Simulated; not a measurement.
# interstitial H in Ge: molecular dynamics, part 3 of 3

Purpose: to see whether the interstitial stays in its void or moves on. The start is relaxed first. Runs: 130 steps of 0.5 fs at constant energy, with velocities drawn for 3000 K; 230 steps of 0.5 fs under a Langevin thermostat at 2100 K. The host cell (diamond) has 16 atoms; the extra atom is the last.

DFT PBE, plane waves, PAW, scalar-relativistic, no spin polarisation.

### Step 11. Snapshots as a file

Extended XYZ, with forces in eV/Å:

```xyz
17
Lattice="0.000 5.660 5.660 5.660 0.000 5.660 5.660 5.660 0.000" Properties=species:S:1:pos:R:3:forces:R:3 pbc="T T T" time_fs=19.0 T=1920 dE=0.8275
Ge   -0.206    0.150    0.303   -0.389   -1.783   -0.659
Ge    1.592    1.352    0.979    0.017    1.268    2.158
Ge    2.980    2.932   -0.091    0.106    0.382    0.101
Ge    4.193    4.162    1.683   -0.353    0.758   -0.418
Ge    2.739   -0.080    2.547   -0.178   -0.036    0.681
Ge    3.829    1.110    4.498   -0.211    0.976   -1.091
Ge    5.354    2.494    2.912   -0.853    0.236    1.975
Ge    7.113    3.944    3.968    0.061    0.737   -0.058
Ge   -0.006    2.812    3.104   -0.134   -0.045   -1.320
Ge    1.406    4.378    4.464   -2.845    1.371   -1.413
Ge    2.727    5.732    2.964   -0.596   -0.380   -0.980
Ge    4.210    6.824    4.397    0.862    1.393   -0.121
Ge    2.775    3.107    5.615    2.043   -2.039    2.538
Ge    4.483    4.389    7.010    0.291   -1.113    0.305
Ge    5.925    5.861    5.681    0.499   -1.636   -0.436
Ge    7.004    7.310    7.250    2.087   -0.177   -1.195
H     8.799    8.855    8.898   -0.407    0.089   -0.067
17
Lattice="0.000 5.660 5.660 5.660 0.000 5.660 5.660 5.660 0.000" Properties=species:S:1:pos:R:3:forces:R:3 pbc="T T T" time_fs=38.5 T=1799 dE=1.8384
Ge   -0.098    0.012    0.262   -0.697   -0.977   -0.852
Ge    1.585    1.370    1.051   -0.538    1.515    1.936
Ge    3.085    2.930   -0.021    0.255   -0.201    1.506
Ge    4.217    4.238    1.812   -0.111    0.805   -0.797
Ge    2.716   -0.160    2.524   -0.238    0.942    1.186
Ge    3.803    1.124    4.571    0.390    0.341   -1.234
Ge    5.472    2.534    2.914   -1.372   -1.012    1.424
Ge    7.064    3.937    4.004   -3.157    2.686    0.373
Ge   -0.035    2.851    3.108    0.446    0.020   -1.955
Ge    1.442    4.318    4.439   -2.726    2.051   -2.179
Ge    2.657    5.906    2.856   -0.003   -2.342    0.526
Ge    4.185    6.861    4.316   -0.228    1.922   -0.936
Ge    2.727    3.100    5.699    3.274   -1.399    1.986
Ge    4.479    4.502    7.013    0.763   -1.614   -0.006
Ge    5.835    6.009    5.547    1.733   -2.599    0.960
Ge    7.108    7.310    7.145   -0.375    0.696   -1.074
H     8.438    9.100    9.657    2.584   -0.833   -0.864
17
Lattice="0.000 5.660 5.660 5.660 0.000 5.660 5.660 5.660 0.000" Properties=species:S:1:pos:R:3:forces:R:3 pbc="T T T" time_fs=57.5 T=1511 dE=0.6673
Ge   -0.095    0.030    0.174   -0.723   -0.269    0.176
Ge    1.597    1.400    1.129   -1.560    1.109    1.367
Ge    3.075    2.901    0.120   -0.277    0.301   -1.304
Ge    4.235    4.238    1.755    0.306    0.580   -0.163
Ge    2.764   -0.127    2.446   -1.165    0.433    2.805
Ge    3.839    1.186    4.541    0.182    0.214   -1.329
Ge    5.502    2.493    2.949   -0.789   -0.347    0.445
Ge    7.017    3.955    4.110    1.636    0.771    0.167
Ge    0.017    2.882    3.059    0.222   -0.250   -1.813
Ge    1.322    4.382    4.420    0.472    0.150   -0.700
Ge    2.614    5.895    2.758    1.255   -2.637    2.111
Ge    4.240    6.951    4.226   -0.789    1.477   -0.373
Ge    2.815    3.070    5.842    1.409    0.871   -0.550
Ge    4.529    4.544    7.101    1.436   -1.940   -0.677
Ge    5.852    5.935    5.524    0.497   -2.263   -0.172
Ge    7.144    7.204    7.013   -1.566    1.576   -0.233
H     8.726    8.975    8.903   -0.546    0.224    0.243
17
Lattice="0.000 5.660 5.660 5.660 0.000 5.660 5.660 5.660 0.000" Properties=species:S:1:pos:R:3:forces:R:3 pbc="T T T" time_fs=76.5 T=1704 dE=0.1465
Ge   -0.152    0.052    0.137   -0.033    0.056    0.646
Ge    1.577    1.510    1.207   -3.295   -0.920    1.819
Ge    3.055    2.789    0.197    0.926    1.748   -2.729
Ge    4.277    4.180    1.688    0.127    0.741    0.772
Ge    2.707   -0.136    2.492   -0.335   -0.058    2.125
Ge    3.861    1.178    4.452   -0.248    0.849   -0.820
Ge    5.558    2.360    2.902   -0.897    1.051    0.991
Ge    7.041    4.024    4.190    0.792   -0.558   -0.387
Ge   -0.044    2.819    2.891    1.193    0.556   -0.573
Ge    1.269    4.429    4.409    0.343   -0.980   -0.801
Ge    2.615    5.883    2.903    0.743   -2.138    0.120
Ge    4.252    6.973    4.218   -0.079    1.064    0.407
Ge    2.934    3.215    5.856   -0.080   -0.710   -1.011
Ge    4.569    4.578    7.069    0.339   -1.304    0.516
Ge    5.889    5.814    5.530    0.205   -0.816   -1.016
Ge    7.157    7.192    6.978    0.399    1.194   -0.110
H     7.922    8.786    8.082   -0.101    0.225    0.050
17
Lattice="0.000 5.660 5.660 5.660 0.000 5.660 5.660 5.660 0.000" Properties=species:S:1:pos:R:3:forces:R:3 pbc="T T T" time_fs=96.0 T=1296 dE=0.9933
Ge   -0.197    0.172    0.133    0.015   -0.894   -0.010
Ge    1.528    1.505    1.318   -2.492   -0.100    0.624
Ge    3.072    2.683    0.144    0.240    2.101   -1.420
Ge    4.313    4.117    1.684   -0.200    0.967    0.211
Ge    2.607   -0.176    2.538   -0.187   -0.300    1.447
Ge    3.772    1.192    4.277   -0.071    0.388    0.890
Ge    5.478    2.308    2.979    0.783    1.582   -0.102
Ge    7.057    4.065    4.189    0.156   -1.238    0.193
Ge   -0.058    2.847    2.842    1.153    0.458   -0.136
Ge    1.314    4.448    4.317   -1.022   -1.244    1.274
Ge    2.600    5.847    3.030    1.471   -1.105   -1.473
Ge    4.271    6.990    4.205    0.284    0.721    0.199
Ge    3.076    3.359    5.915   -2.928   -3.107   -5.472
Ge    4.419    4.505    7.046    4.236    2.133    2.682
Ge    5.834    5.746    5.510    0.683   -0.339    0.073
Ge    7.227    7.168    7.022   -0.942   -0.284   -0.398
H     7.886    8.993    7.178   -1.179    0.262    1.417
17
Lattice="0.000 5.660 5.660 5.660 0.000 5.660 5.660 5.660 0.000" Properties=species:S:1:pos:R:3:forces:R:3 pbc="T T T" time_fs=115.0 T=3357 dE=1.2362
Ge   -0.320    0.184    0.089    1.107   -1.530    1.254
Ge    1.435    1.505    1.340    0.250    0.187   -0.706
Ge    3.206    2.845    0.037   -1.819    0.215   -0.287
Ge    4.281    4.042    1.743    0.046    1.845    0.422
Ge    2.650   -0.236    2.608   -1.286    1.307   -0.416
Ge    3.804    1.175    4.284   -0.608    1.423    0.323
Ge    5.506    2.304    2.967    1.214    1.206    0.019
Ge    7.197    4.146    4.193   -0.734   -2.530    0.643
Ge   -0.001    2.781    2.829    1.136    1.430    0.046
Ge    1.329    4.430    4.368   -1.286   -1.790    1.389
Ge    2.415    5.841    2.991    3.169   -0.410   -0.259
Ge    4.312    7.080    4.157   -0.915   -1.255    0.046
Ge    3.122    3.308    5.828   -2.776   -2.670   -2.063
Ge    4.445    4.516    7.174    2.457   -0.128    0.875
Ge    5.754    5.579    5.460    0.642    1.129    0.328
Ge    7.217    7.077    6.973   -0.907    1.630   -1.854
H     6.966   10.587    6.761    0.311   -0.059    0.240
```

Reading of run 2. Against a set 2100 K the second half averages 1876 K with a spread of 460 K (in equilibrium 17 atoms would scatter by about 416 K, over a far longer run). The bonding pattern changes, first at 31.5 fs: Ge3–H17 forms. By the end 1 of 17 atoms (1 H) stand more than 1.66 Å from where they began, which a hop, a wide rattle in a roomy site or the turn of a group can give. The interstitial H17 strays up to 2.71 Å from where this run began and ends 2.71 Å from it (the host's drift taken out).

### Step 12. Results

This closing draws on all 3 parts.

| quantity | value |
| --- | --- |
| relaxation of the start | 13 moves, 0.231 eV lower |
| run 1: length | 130 steps of 0.5 fs |
| run 1: temperature, first and last step | 3000 and 1891 K |
| run 1: temperature, second half | mean 1514 K, from 998 to 1894 K |
| run 1: potential energy, second half | +181 meV/atom from this run's first step |
| run 1: largest change of the total energy | 0.17 meV/atom |
| run 1: mean square displacement, second half | H 0.160, Ge 0.089 Å² |
| run 2: length | 230 steps of 0.5 fs |
| run 2: temperature, first and last step | 1976 and 3357 K |
| run 2: temperature, second half | mean 1876 K, from 1213 to 3453 K |
| run 2: potential energy, second half | +34 meV/atom from this run's first step |
| run 2: mean square displacement, second half | H 1.5, Ge 0.088 Å² |

Mean temperatures of the second halves: 1514 K, 1876 K. Bonds changed in run 1, run 2. In the last run: the interstitial H17 strays up to 2.71 Å from where this run began and ends 2.71 Å from it (the host's drift taken out). 115 fs on 17 atoms is far too short and small for converged averages. The nuclei move classically, without zero-point motion, which matters most for hydrogen. The cell holds an odd number of electrons and spin is off, so an unpaired electron is smeared over both spins. Accuracy level and mesh were kept low to afford the steps.

Wall time of the runs with 17 atoms in the input: PBE relaxation, 2.9 min; PBE dynamics run (2 runs), 15 to 33 min each. They ran on 4 threads of Intel Xeon Platinum 8488C (Sapphire Rapids). Launch command: `dft run input.yaml --threads 4 --pin off --max-ram 10240MiB --backend cpu --events-out ev --progress --plain --runs-dir out`. The times give a sense of scale, and aren't a controlled comparison. The machines were shared with other jobs. The program was a development build.
